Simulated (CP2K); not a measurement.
**C4H6O3 (propylene carbonate) at PM3**

What is the energy difference between two shapes of C4H6O3 (propylene carbonate) at PM3? 

The results are computed with CP2K 2026.2.

2 further runs of the same task are left out: 2 set aside as unsound or not needed.

### Step 1. The molecule

C4H6O3: 13 atoms, total charge 0, spin state singlet. SMILES: `CC1COC(=O)O1`. The coordinates come from a GFN2-xTB relaxation.

Bond lengths: C1–C2 1.523 Å, C2–C3 1.545 Å, C3–O4 1.413 Å, O4–C5 1.346 Å, C5–O6 1.185 Å, C2–O7 1.422 Å, C5–O7 1.341 Å, C1–H8 1.086 Å, C1–H9 1.086 Å, C1–H10 1.088 Å, C2–H11 1.096 Å, C3–H12 1.093 Å, C3–H13 1.094 Å. Some angles: C1–C2–C3 113.4°, C1–C2–O7 110.4°, C3–C2–O7 102.9°, C2–C3–O4 104.2°, C3–O4–C5 110.5°, O4–C5–O6 124.3°, O4–C5–O7 111.0°, O6–C5–O7 124.6°, C2–O7–C5 111.0°, C1–C2–H11 110.3°.

### Step 2. Energy and gradient at PM3

Contents of run.inp:

```
&GLOBAL
  PROJECT_NAME run
  RUN_TYPE ENERGY_FORCE
  PRINT_LEVEL MEDIUM
&END GLOBAL

&FORCE_EVAL
  METHOD QUICKSTEP
  &DFT
    CHARGE 0
    MULTIPLICITY 1
    &QS
      METHOD PM3
      EPS_DEFAULT 1.0E-10
      &SE
        &COULOMB
          CUTOFF [angstrom] 50
          RC_RANGE [angstrom] 0
        &END COULOMB
        &EXCHANGE
          CUTOFF [angstrom] 50
          RC_RANGE [angstrom] 0
        &END EXCHANGE
      &END SE
    &END QS
    &POISSON
      PERIODIC NONE
      POISSON_SOLVER ANALYTIC
    &END POISSON
    &SCF
      SCF_GUESS ATOMIC
      EPS_SCF 1.0E-06
      MAX_SCF 100
      ADDED_MOS 4
      &DIAGONALIZATION
        ALGORITHM STANDARD
      &END DIAGONALIZATION
      &MIXING
        METHOD DIRECT_P_MIXING
        ALPHA 0.4
      &END MIXING
    &END SCF
    &PRINT
      &MOMENTS
        PERIODIC F
        REFERENCE COM
        MAX_MOMENT 1
      &END MOMENTS
      &MO ON
        ENERGIES T
        OCCUPATION_NUMBERS T
        NDIGITS 6
        &EACH
          QS_SCF 0
        &END EACH
        ADD_LAST NUMERIC
      &END MO
      &HIRSHFELD OFF
      &END HIRSHFELD
    &END PRINT
  &END DFT
  &SUBSYS
    &CELL
      ABC [angstrom] 15.4 16.3 15
      PERIODIC NONE
    &END CELL
    &COORD
      C      0.111490    -1.601510     0.216580
      C      0.512070    -0.139000     0.355990
      C      0.401340     0.655800    -0.964810
      O     -0.638240     1.582590    -0.726260
      C     -1.064770     1.493590     0.547220
      O     -1.916930     2.171030     1.015340
      O     -0.393800     0.542780     1.214370
      H      0.820240    -2.117030    -0.425270
      H      0.107370    -2.073700     1.194890
      H     -0.885810    -1.679560    -0.210400
      H      1.510610    -0.059390     0.800250
      H      0.120940     0.020250    -1.808910
      H      1.315500     1.204140    -1.208980
    &END COORD
    &TOPOLOGY
      &CENTER_COORDINATES
      &END CENTER_COORDINATES
    &END TOPOLOGY
  &END SUBSYS
  &PRINT
    &FORCES ON
    &END FORCES
  &END PRINT
&END FORCE_EVAL
```

On the command line:

```sh
$ OMP_NUM_THREADS=1 cp2k.psmp run.inp > run.out
```

What it wrote:

```text
CP2K| version string:                                       CP2K version 2026.2
[...]
 GLOBAL| Method name                                                        CP2K
[...]
 GLOBAL| Run type                                                   ENERGY_FORCE
[...]
                             - Atoms:                                         13
[...]
                             - Spherical basis functions:                     34
[...]
 Number of electrons:                                                         40
[...]
     1 P_Mix/Diag. 0.40E+00    0.0     0.78092987       -42.5382094218 -4.25E+01
[...]
    18 DIIS/Diag.  0.11E-06    0.0     0.00000019       -53.2108423581 -5.31E-12
  *** SCF run converged in    18 steps ***
  Core-core repulsion energy [eV]:                           4157.60213939393270
  Core Hamiltonian energy [eV]:                             -2306.86427830566345
  Two-electron integral energy [eV]:                        -6597.35703564790856
  Electronic energy [eV]:                                   -5605.54279612961727
  Total energy [eV]:                                        -1447.94065673568525
  Atomic reference energy [eV]:                              1442.33248396508384
  Heat of formation [kcal/mol]:                              -129.32754667260582
[...]
 SE_DIPOLE| Moment [Debye]         -3.24704837       2.91318024       1.78624193
 SE_DIPOLE| Derivative [a.u.]       0.00000000       0.00000000       0.00000000
 ENERGY| Total FORCE_EVAL ( QS ) energy [hartree]            -53.210842358053227
 FORCES| Atomic forces [hartree/bohr]
 FORCES|   Atom     x               y               z               |f|
 FORCES|      1  1.36903206E-03  1.32318218E-02  1.81214688E-03   1.34253206E-02
 FORCES|      2  3.05200555E-03 -8.53576119E-03 -1.31152627E-02   1.59431513E-02
 FORCES|      3  8.10977778E-03 -1.24318881E-02  3.03255150E-03   1.51498088E-02
 FORCES|      4 -2.49133999E-03  1.45576136E-02 -2.66984195E-02   3.05112519E-02
 FORCES|      5  8.51408981E-03 -6.53515791E-03 -6.95872142E-03   1.27914744E-02
 FORCES|      6 -2.76255179E-02  2.22242562E-02  1.55218125E-02   3.87041789E-02
 FORCES|      7  3.94613541E-03 -1.37454844E-02  3.04732618E-02   3.36619965E-02
 FORCES|      8  3.42655337E-03 -4.51910035E-03 -3.95234527E-03   6.91263836E-03
 FORCES|      9 -4.84512131E-04 -5.95049551E-03  5.57799311E-03   8.17050525E-03
 FORCES|     10 -5.98460703E-03 -4.13570123E-03 -3.07363474E-03   7.89726386E-03
 FORCES|     11  7.77192077E-03  2.06583223E-03  6.79432366E-03   1.05277371E-02
 FORCES|     12 -2.82817428E-03 -6.79499702E-04 -6.75744770E-03   7.35686000E-03
 FORCES|     13  3.22463656E-03  4.45356461E-03 -2.65625804E-03   6.10640855E-03
[...]
```

Run time: 0.44 s. Hardware: 1 thread of Arm Neoverse N1, shared host; peak memory 0.14 GiB.

### Step 3. The distorted shape at the same level

Contents of job.inp:

```
&force_eval
  method QUICKSTEP
  &dft
    charge 0
    multiplicity 1
    &qs
      method PM3
      eps_default 1.0E-10
      &se
        &coulomb
          cutoff [angstrom] 50
          rc_range [angstrom] 0
        &end coulomb
        &exchange
          cutoff [angstrom] 50
          rc_range [angstrom] 0
        &end exchange
      &end se
    &end qs
    &poisson
      periodic NONE
      poisson_solver ANALYTIC
    &end poisson
    &scf
      scf_guess ATOMIC
      eps_scf 1.0E-06
      max_scf 100
      added_mos 4
      &diagonalization
        algorithm STANDARD
      &end diagonalization
      &mixing
        method DIRECT_P_MIXING
        alpha 0.4
      &end mixing
    &end scf
    &print
      &moments
        periodic F
        reference COM
        max_moment 1
      &end moments
      &mo ON
        energies T
        occupation_numbers T
        ndigits 6
        &each
          qs_scf 0
        &end each
        add_last NUMERIC
      &end mo
      &hirshfeld OFF
      &end hirshfeld
    &end print
  &end dft
  &subsys
    &cell
      abc [angstrom] 15.4 16.3 15
      periodic NONE
    &end cell
    &coord
      C      0.111490    -1.601510     0.216580
      C      1.055600    -0.548074    -0.159045
      C      0.401340     0.655800    -0.964810
      O     -0.638240     1.582590    -0.726260
      C     -1.064770     1.493590     0.547220
      O     -1.916930     2.171030     1.015340
      O     -0.393800     0.542780     1.214370
      H      0.820240    -2.117030    -0.425270
      H      0.107370    -2.073700     1.194890
      H     -0.885810    -1.679560    -0.210400
      H      1.510610    -0.059390     0.800250
      H      0.120940     0.020250    -1.808910
      H      1.315500     1.204140    -1.208980
    &end coord
    &topology
      &center_coordinates
      &end center_coordinates
    &end topology
  &end subsys
  &print
    &forces ON
    &end forces
  &end print
&end force_eval
&global
  project_name job
  run_type ENERGY_FORCE
  print_level MEDIUM
&end global
```

On the command line:

```sh
$ OMP_NUM_THREADS=1 cp2k.psmp -i job.inp > job.out 2>&1
```

What it wrote:

```text
CP2K| version string:                                       CP2K version 2026.2
[...]
 GLOBAL| Method name                                                        CP2K
[...]
 GLOBAL| Run type                                                   ENERGY_FORCE
[...]
                             - Atoms:                                         13
[...]
                             - Spherical basis functions:                     34
[...]
 Number of electrons:                                                         40
[...]
     1 P_Mix/Diag. 0.40E+00    0.0     0.72601550       -42.7831706096 -4.28E+01
[...]
    21 DIIS/Diag.  0.21E-06    0.0     0.00000051       -52.9722715533 -6.48E-12
  *** SCF run converged in    21 steps ***
  Core-core repulsion energy [eV]:                           4048.99547416347605
  Core Hamiltonian energy [eV]:                             -2311.51015568520234
  Two-electron integral energy [eV]:                        -6357.86826693870262
  Electronic energy [eV]:                                   -5490.44428915455319
  Total energy [eV]:                                        -1441.44881499107782
  Atomic reference energy [eV]:                              1442.33248396508384
  Heat of formation [kcal/mol]:                                20.37789225716826
[...]
 SE_DIPOLE| Moment [Debye]         -5.28180989       6.03779880       3.24317723
 SE_DIPOLE| Derivative [a.u.]       0.00000000       0.00000000       0.00000000
 ENERGY| Total FORCE_EVAL ( QS ) energy [hartree]            -52.972271553318294
 FORCES| Atomic forces [hartree/bohr]
 FORCES|   Atom     x               y               z               |f|
 FORCES|      1  2.91791778E-02 -1.22937384E-02 -2.86793590E-02   4.27207918E-02
 FORCES|      2 -1.31275970E-01  1.16665763E-01  1.18545217E-01   2.11889709E-01
 FORCES|      3  5.87495899E-02 -4.75501452E-02 -5.29129614E-02   9.22621922E-02
 FORCES|      4  1.22957770E-02 -1.73694930E-02 -4.72490174E-03   2.17993146E-02
 FORCES|      5  5.18974704E-02 -6.36674162E-02  4.32243111E-02   9.28182546E-02
 FORCES|      6 -4.29412971E-02  3.64918627E-02  1.32724740E-02   5.78944695E-02
 FORCES|      7  5.20936776E-03  2.19756873E-02 -2.65317647E-02   3.48425442E-02
 FORCES|      8  1.20391653E-02 -5.26177780E-02 -2.29952090E-02   5.86715579E-02
 FORCES|      9  4.51336847E-03  5.23253728E-03  9.86145749E-03   1.20415234E-02
 FORCES|     10 -5.53577643E-03  8.87845871E-03 -3.06253014E-03   1.09018779E-02
 FORCES|     11  1.54281330E-02 -1.84554757E-02 -2.26397666E-02   3.30331788E-02
 FORCES|     12 -9.66465052E-03  8.97108871E-03 -1.77189442E-02   2.20872562E-02
 FORCES|     13  1.05643749E-04  1.37386490E-02 -5.63802250E-03   1.48508900E-02
[...]
```

Run time: 0.46 s. Hardware: 1 thread of Arm Neoverse N1, shared host; peak memory 0.14 GiB.

### Step 4. Results

Level: PM3.

| quantity | value |
| --- | --- |
| first shape: total energy | -53.21084 Eh |
| first shape: dipole moment | 4.71 D |
| first shape: HOMO energy | -11.72 eV |
| first shape: LUMO energy | 1.38 eV |
| first shape: HOMO–LUMO gap | 13.10 eV |
| first shape: heat of formation at this unrelaxed shape | -129.3 kcal/mol |
| first shape: largest force on an atom | 1.990 eV/Å |
| distorted shape: total energy | -52.97227 Eh |
| distorted shape: dipole moment | 8.65 D |
| distorted shape: HOMO energy | -10.15 eV |
| distorted shape: LUMO energy | -3.46 eV |
| distorted shape: HOMO–LUMO gap | 6.69 eV |
| distorted shape: heat of formation at this unrelaxed shape | 20.4 kcal/mol |
| distorted shape: largest force on an atom | 10.896 eV/Å |
| energy change with the atoms displaced | 6.492 eV |

What this shows: With the atoms displaced the energy rises by 6.49 eV (626 kJ/mol). The first shape isn't relaxed at this level, so the change isn't measured from a minimum. The largest force (first shape) is 1.99 eV/Å: the shape isn't a stationary point for this species at this level.
